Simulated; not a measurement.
**FGeH6NSi: ladder of methods at one geometry, by script**

Wanted for FGeH6NSi: a ladder of methods at one geometry. SMILES: N[SiH](F)[GeH3].

Computed with the Python package of the program. The levels of theory stand in the script.

### 1 The structure

Bond lengths: N1–Si2 1.722 Å, Si2–F3 1.692 Å, Si2–Ge4 2.289 Å, N1–H5 1.081 Å, N1–H6 1.060 Å, Si2–H7 1.499 Å, Ge4–H8 1.576 Å, Ge4–H9 1.609 Å, Ge4–H10 1.499 Å. Angles (14 of 15 angles, heavy atoms first): N1–Si2–F3 108.9°, N1–Si2–Ge4 110.7°, F3–Si2–Ge4 109.5°, N1–Si2–H7 110.0°, F3–Si2–H7 110.0°, Ge4–Si2–H7 107.7°, Si2–N1–H5 109.1°, Si2–N1–H6 111.1°, Si2–Ge4–H8 107.4°, Si2–Ge4–H9 109.6°, Si2–Ge4–H10 113.2°, H5–N1–H6 103.8°, H8–Ge4–H9 106.9°, H8–Ge4–H10 109.1°.

The script holds or builds the structure itself.

### 2 The code

File methods_fgeh6nsi.py:

```python
# -*- coding: utf-8 -*-
import logging
import sys
import warnings

import dft
from ase import Atoms

logging.basicConfig(stream=sys.stdout, format="%(name)s: %(message)s")
logger = logging.getLogger("run")
logger.setLevel(logging.INFO)

warnings.simplefilter("ignore", dft.DeckWarning)

atoms = Atoms(["N", "Si", "F", "Ge", "H", "H", "H", "H", "H", "H"], positions=[
    [-0.9455, 1.4038, -0.5605],
    [0.4468, 0.3908, -0.5696],
    [0.7396, -0.1235, -2.1543],
    [0.1319, -1.4313, 0.779],
    [-0.7488, 2.2821, -1.1601],
    [-1.1273, 1.795, 0.4082],
    [1.6323, 1.1454, -0.0485],
    [-1.1198, -2.2149, 0.229],
    [-0.2386, -0.945, 2.2676],
    [1.3126, -2.3537, 0.8121],
])
fgeh6nsi = dft.Crystal.molecule_from_ase(atoms)

base = fgeh6nsi.calculation().basis(gaussian="def2-SVP")

methods = ["mp2", "ccsd", "ccsd_t"]
reports = [base.correlation(m).run(threads=1).report for m in methods]
logger.info(f"Hartree-Fock reference {reports[0]['reference_energy_ev'] / 27.211386246:.6f} Ha")
best = reports[-1]["free_energy_ev"] - reports[-1]["reference_energy_ev"]
for method, each in zip(methods, reports):
    gained = each["free_energy_ev"] - each["reference_energy_ev"]
    logger.info(f"{method:8s} total {each['free_energy_ev'] / 27.211386246:.6f} Ha  correlation {gained:9.4f} eV  ({100 * gained / best:.1f} % of the last)")
```

### 3 What the engine is handed

The engine receives this input (first run):

```yaml
crystal:
  periodic: [false, false, false]
  atoms:
    - { symbol: "N", position_ang: [-0.9455, 1.4038, -0.5605] }
    - { symbol: Si, position_ang: [0.4468, 0.3908, -0.5696] }
    - { symbol: F, position_ang: [0.7396, -0.1235, -2.1543] }
    - { symbol: Ge, position_ang: [0.1319, -1.4313, 0.779] }
    - { symbol: H, position_ang: [-0.7488, 2.2821, -1.1601] }
    - { symbol: H, position_ang: [-1.1273, 1.795, 0.4082] }
    - { symbol: H, position_ang: [1.6323, 1.1454, -0.0485] }
    - { symbol: H, position_ang: [-1.1198, -2.2149, 0.229] }
    - { symbol: H, position_ang: [-0.2386, -0.945, 2.2676] }
    - { symbol: H, position_ang: [1.3126, -2.3537, 0.8121] }
basis:
  gaussian:
    orbitals: def2-SVP
correlation:
  method: mp2
```

### 4 Launch

Started as:

```console
python methods_fgeh6nsi.py
```

What it wrote:

```text
run: Hartree-Fock reference -2521.263631 Ha
run: mp2      total -2521.958357 Ha  correlation  -18.9045 eV  (92.9 % of the last)
run: ccsd     total -2521.993729 Ha  correlation  -19.8670 eV  (97.7 % of the last)
run: ccsd_t   total -2522.011187 Ha  correlation  -20.3420 eV  (100.0 % of the last)
```

Run time: 33 s. Hardware: 1 thread of Intel Xeon Platinum 8259CL at 2.50GHz (Skylake/Cascade Lake), shared host; peak memory 0.57 GiB.

### 5 Inputs of later runs

The engine's inputs for the other runs:

Run 2, against run 1:

```diff
@@ -18 +18 @@
-  method: mp2
+  method: ccsd
```

Run 3, against run 1:

```diff
@@ -18 +18 @@
-  method: mp2
+  method: ccsd_t
```

### 6 What each run gave

The 3 runs, in the order started:

```
run  method  energy (eV)  iterations in all  CPU time (s)
  1     mp2  -68625.9830                 14             3
  2    ccsd  -68626.9455                 20            11
  3  ccsd_t  -68627.4205                 20            19
```

Correlation energies (total less mean field):

```
method  correlation (eV)  share of the last  miss against the last (eV)  CPU time (s)
   mp2           -18.904             92.9 %                      +1.438             3
  ccsd           -19.867             97.7 %                      +0.475            11
ccsd_t           -20.342            100.0 %                      +0.000            19
```

### 7 What came out

```
                    quantity       value
               runs compared           3
correlation energy, last run  -20.342 eV
```

In words: mp2 catches 93 % of the correlation energy of ccsd_t. The dearest, run 3 (ccsd_t), took some 6.3 times as long as run 1 (mp2). The geometry is a force-field or estimated start, not a minimum of this method, and the basis set is short of its limit. A lower total doesn't mark the better method: functionals have no common bound, and MP2 and coupled cluster aren't variational. Inner cores stay frozen; a filled d shell under the valence of the heavier atoms is correlated with it.
